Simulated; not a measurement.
# AlAu3: the cost of one run

Program: an electronic-structure code. Level of theory: DFT PBE, scalar-relativistic, plane waves, PAW. These are calculated values, not measurements.

### 1 The structure to begin with

The structure is hexagonal, space group P-6m2 (No. 187). Conventional cell: a = 3.161 Å, b = 3.161 Å, c = 9.058 Å, α = 90.00°, β = 90.00°, γ = 120.00°. Around In (site symmetry -6m2) lie 6 Au at 2.90 Å and 6 In at 3.16 Å. Around Au (site symmetry -6m2) lie 12 Au at 2.92 to 3.16 Å. Au (site symmetry 3m) has 3 In at 2.90 Å and 9 Au at 2.92 to 3.16 Å as nearest neighbours.

Structure file:

```xyz
4
Lattice="3.1606 0.0000 0.0000 -1.5803 2.7372 0.0000 0.0000 0.0000 9.0576" Properties=species:S:1:pos:R:3 pbc="T T T"
In    1.5803    0.9124    0.0000
Au    1.5803    0.9124    4.5288
Au    0.0000    1.8248    2.2499
Au    0.0000    1.8248    6.8077
```

The structure comes from the Materials Project (structure only).

### 2 Substitution of an element, cell strained: In → Al, first probe

The change: Al takes all sites of In, and lengths are scaled by 0.977 as a first guess of the size; strain xx, yy, zz, yz, xz, xy = +1.1, +1.1, +10.1, +0.0, +0.0, +0.0 %; atoms moved by 0.03 Å root mean square, at most 0.04 Å.

Contents of input.yaml:

```yaml
crystal:
  lattice:
    - [3.1207021338, 0.0, 0.0]
    - [-1.5603510669, 2.7026073255, 0.0]
    - [0.0, 0.0, 9.7397721493]
  atoms:
    - { symbol: Al, position: [0.66666667, 0.33333333, 0.0] }
    - { symbol: Au, position: [0.66666667, 0.33333333, 0.5] }
    - { symbol: Au, position: [0.33333333, 0.66666667, 0.2530790801] }
    - { symbol: Au, position: [0.33333333, 0.66666667, 0.7469209199] }
basis:
  ecutwfc: 420
kpoints:
  mp_grid: { grid: [6, 6, 2] }
hamiltonian:
  xc: pbe
scf:
  occupations: { method: gaussian, width: 0.1 }
output:
  forces: true
  stress: true
  eigenvalues: true
```

On the command line:

```
> dft run input.yaml --threads 1 --pin off --max-ram 1331MiB --backend cpu --events-out ev --progress --plain --runs-dir out
```

Q: Estimate wall time and peak memory on 1 thread of an x86-64 CPU, shared host.

About 5.9 s, with a peak of 0.34 GiB.
